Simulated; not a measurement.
**Y-Li random alloys: few random alloy cells with their mixing energies in Python**

Aim: a few random alloy cells with their mixing energies, for Y-Li random alloys, run from a script.

Program: the Python package of the program. Level of theory: DFT PBEsol, plane waves, PAW. These are calculated values, not measurements.

## (1) Starting point

Y Fm-3m: Symmetry: Fm-3m, No. 225, cubic system. Conventional cell: a = 5.090 Å, b = 5.090 Å, c = 5.090 Å, α = 90.00°, β = 90.00°, γ = 90.00°. Y (site symmetry m-3m) is surrounded by 12 Y at 3.60 Å.

Li Fm-3m: It takes space group Fm-3m (No. 225, cubic). Conventional cell: a = 4.420 Å, b = 4.420 Å, c = 4.420 Å, α = 90.00°, β = 90.00°, γ = 90.00°. Li (site symmetry m-3m) has 12 Li at 3.13 Å as nearest neighbours.

LiY Imma: Symmetry: Imma, No. 74, orthorhombic system. The conventional cell has a = 6.725 Å, b = 9.510 Å, c = 6.725 Å, α = 90.00°, β = 90.00°, γ = 90.00°. Li (site symmetry 2/m) has 4 Li at 3.36 Å and 8 Y at 3.36 Å as nearest neighbours. Around Y (site symmetry 2/m) lie 6 Y at 3.36 Å and 6 Li at 3.36 Å. Around Y (site symmetry 2/m) lie 8 Li at 3.36 Å and 4 Y at 3.36 Å. Only part of the 4 independent sites is listed.

LiY P4/mmm: It takes space group P4/mmm (No. 123, tetragonal). Conventional cell: a = 3.362 Å, b = 3.362 Å, c = 4.755 Å, α = 90.00°, β = 90.00°, γ = 90.00°. Around Li (site symmetry 4/mmm) lie 8 Y at 3.36 Å and 4 Li at 3.36 Å. Around Y (site symmetry 4/mmm) lie 8 Li at 3.36 Å and 4 Y at 3.36 Å.

The script holds or builds the structure itself.

## (2) The code

Input file run_random_alloy.py:

```python
"""Random Y-Li cells of 8 mixed sites, after relaxing atoms and volume at fixed cell shape."""

from collections import Counter
import warnings

import dft as az
import numpy as np
import pandas as pd


def fcc(first, a):
    return (
        az.Lattice.fcc(a)
        .space_group(225)
        .atom(first, (0, 0, 0))
        .primitive()
    )

A_FIRST, A_LAST = 5.09, 4.42


def run_phase(name, crystal):
    calc = (
        crystal.calculation()
        .functional(az.Functional.PBESOL)
        .scf(tolerance=1e-10)
        .basis(520)
        .kpoints(spacing=0.14)
        .occupations("fermi_dirac", width=0.1)
        .band_table()
    )
    calc = calc.relax(force_tolerance=0.03, max_steps=40, fix_cell=["shape"])
    return calc.run()


def volume_per_atom(outcome):
    return abs(np.linalg.det(outcome.lattice.cell_ang)) / len(outcome.lattice.sites)


def counts(outcome):
    return Counter(site.symbol for site in outcome.lattice.sites)

warnings.simplefilter("ignore", az.DeckWarning)

phases = {"Y": fcc("Y", A_FIRST), "Li": fcc("Li", A_LAST)}
for k in [4]:
    a = A_FIRST + (A_LAST - A_FIRST) * k / 8
    supercell = fcc("Y", a).supercell(2).resolved()
    for seed in [49, 47]:
        drawn = supercell.site_disorder().occupy("Y", Y=8 - k, Li=k).random(seed=seed)
        phases[f"Y{8 - k}Li{k} seed {seed}"] = drawn.crystal

done = {name: run_phase(name, crystal) for name, crystal in phases.items()}

# x is the share of the second element on the mixed sites; both end members stand on this same lattice
x = {name: counts(o)["Li"] / (counts(o)["Y"] + counts(o)["Li"]) for name, o in done.items()}
first, last = min(x, key=x.get), max(x, key=x.get)
energy = {name: o.report["energy_sigma0_ev"] / len(o.lattice.sites) for name, o in done.items()}
volume = {name: volume_per_atom(o) for name, o in done.items()}
rows = []
for name in sorted(done, key=x.get):
    line = lambda table: (1 - x[name]) * table[first] + x[name] * table[last]
    rows.append((name, x[name], 1000 * (energy[name] - line(energy)), volume[name], 100 * (volume[name] / line(volume) - 1)))
print(pd.DataFrame(rows, columns=["cell", "x(Li)", "E_mix (meV/atom)", "V (A^3/atom)", "excess V (%)"]).round(4).to_string(index=False))
```

## (3) The input behind the calls

The engine receives this input (first run):

```yaml
crystal:
  lattice:
    bravais: fcc
    a: 5.09
  space_group: 225
  atoms:
    - { symbol: "Y", position: [0.0, 0.0, 0.0] }
  reduce_to_primitive: true
basis:
  ecutwfc: 520.0
kpoints:
  mp_grid:
    kspacing: 0.14
hamiltonian:
  xc: pbesol
scf:
  convergence:
    dr2_threshold: 1.0e-10
  occupations:
    method: fermi_dirac
    width: 0.1
relax:
  f_tol: 0.03
  max_steps: 40
  cell:
    fix: [shape]
output:
  eigenvalues: true
```

## (4) The run

Started as:

```bash
> python run_random_alloy.py
```

The log of the run:

```text
         cell  x(Li)  E_mix (meV/atom)  V (A^3/atom)  excess V (%)
            Y    0.0            0.0000       30.9149        0.0000
Y4Li4 seed 49    0.5          215.9967       26.2873        2.9769
Y4Li4 seed 47    0.5          210.4149       25.4631       -0.2517
           Li    1.0            0.0000       20.1398        0.0000
```

Run time: 9.1 min. Hardware: 1 thread of Arm Neoverse V1, shared host; peak memory 1.3 GiB.

## (5) The runs side by side

One row for each of the 4 runs:

| run | system | space group at the end | energy (eV/atom) | from the elements (meV/atom) | final volume (Å³/atom) | pressure (GPa) | SCF cycles in all | CPU time (s) |
| --- | --- | --- | --- | --- | --- | --- | --- | --- |
| 1 | Y (1 atom) | Fm-3m | -3795.0535 | 0.0 | 30.91 | 0.02 | 21 | 15 |
| 2 | Li (1 atom) | Fm-3m | -203.0006 | 0.0 | 20.14 | 0.04 | 19 | 8.7 |
| 3 | LiY (8 atoms) | Imma | -1998.8110 | 216.0 | 26.29 | 0.00 | 27 | 330 |
| 4 | LiY (8 atoms) | P4/mmm | -1998.8166 | 210.4 | 25.46 | -0.02 | 26 | 200 |

Energies are extrapolated to zero smearing width, as in the script. Totals carry meaning only in balanced differences at one level of theory.

## (6) The relaxation of run 1, step by step

Step by step:

```
step  energy from step 1 (eV/cell)  largest force component (eV/Å)  pressure (GPa)  volume (Å³)
   1                        0.0000                          0.0000           -2.35        32.97
   2                       -0.0154                          0.0000           -0.32        31.18
   3                       -0.0157                          0.0000            0.02        30.91
   4                       -0.0156                          0.0000            0.02        30.91
```

Step 1 is the start. Step 4 repeats the geometry before it on a plane-wave basis chosen anew for that cell, so its energy need not be comparable with the rows above.

Lengths and angles in the start's conventional setting:

|  | before | after | change |
| --- | --- | --- | --- |
| a (Å) | 5.090 | 4.982 | -2.1 % |
| b (Å) | 5.090 | 4.982 | -2.1 % |
| c (Å) | 5.090 | 4.982 | -2.1 % |
| volume (Å³/atom) | 32.97 | 30.91 | -6.2 % |
| shortest distance (Å) | 3.599 | 3.523 | -2.1 % |
| space group (0.01 Å) | Fm-3m | Fm-3m | same |

The run keeps the 48 symmetry operations of the start, so it could not have lowered the symmetry.

## (7) How the relaxation of run 3 went

Relaxation path:

| step | energy from step 1 (eV/cell) | largest force component (eV/Å) | pressure (GPa) | volume (Å³) |
| --- | --- | --- | --- | --- |
| 1 | 0.0000 | 0.0000 | -0.56 | 215.02 |
| 2 | -0.0083 | 0.0000 | 0.08 | 209.65 |
| 3 | -0.0084 | 0.0000 | 0.00 | 210.30 |
| 4 | -0.0084 | 0.0000 | 0.00 | 210.30 |

Step 1 is the start. Step 4 repeats the geometry before it on a plane-wave basis chosen anew for that cell, so its energy need not be comparable with the rows above.

Lengths and angles in the start's conventional setting:

|  | before | after | change |
| --- | --- | --- | --- |
| a (Å) | 6.725 | 6.675 | -0.7 % |
| b (Å) | 9.510 | 9.440 | -0.7 % |
| c (Å) | 6.725 | 6.675 | -0.7 % |
| volume (Å³/atom) | 26.88 | 26.29 | -2.2 % |
| shortest distance (Å) | 3.362 | 3.337 | -0.7 % |
| space group (0.01 Å) | Imma | Imma | same |

Forces and stress were held to the start's 8 operations: a distortion of lower symmetry was not tested.

## (8) Results

| quantity | value |
| --- | --- |
| runs compared | 4 |
| energy of LiY (run 3) from the elements | 216 meV/atom |
| energy of LiY (run 4) from the elements | 210 meV/atom |

In words: No cell tried lies below the elements: the best, LiY, is 210 meV/atom above them. Temperature and entropy of mixing are left out. In CPU time, run 3 cost about 40 times as much as run 2. In run 1, over 2 moves the cell shrank by 6.2 % in volume, and the space group stayed Fm-3m. In run 3, over 2 moves the cell shrank by 2.2 % in volume, and the space group stayed Imma. Reading the output:
- Atoms and volume are relaxed with the cell's shape held, which in cells of lower than cubic symmetry can hide stresses and shift volumes.
- Cells of eight mixed sites are far from the random limit, and both end members stand on the same lattice, which need not be their own. Differences under 10 to 15 meV an atom lie within the error of mesh and functional.
- The cells are prototypes set up for this calculation and needn't exist.
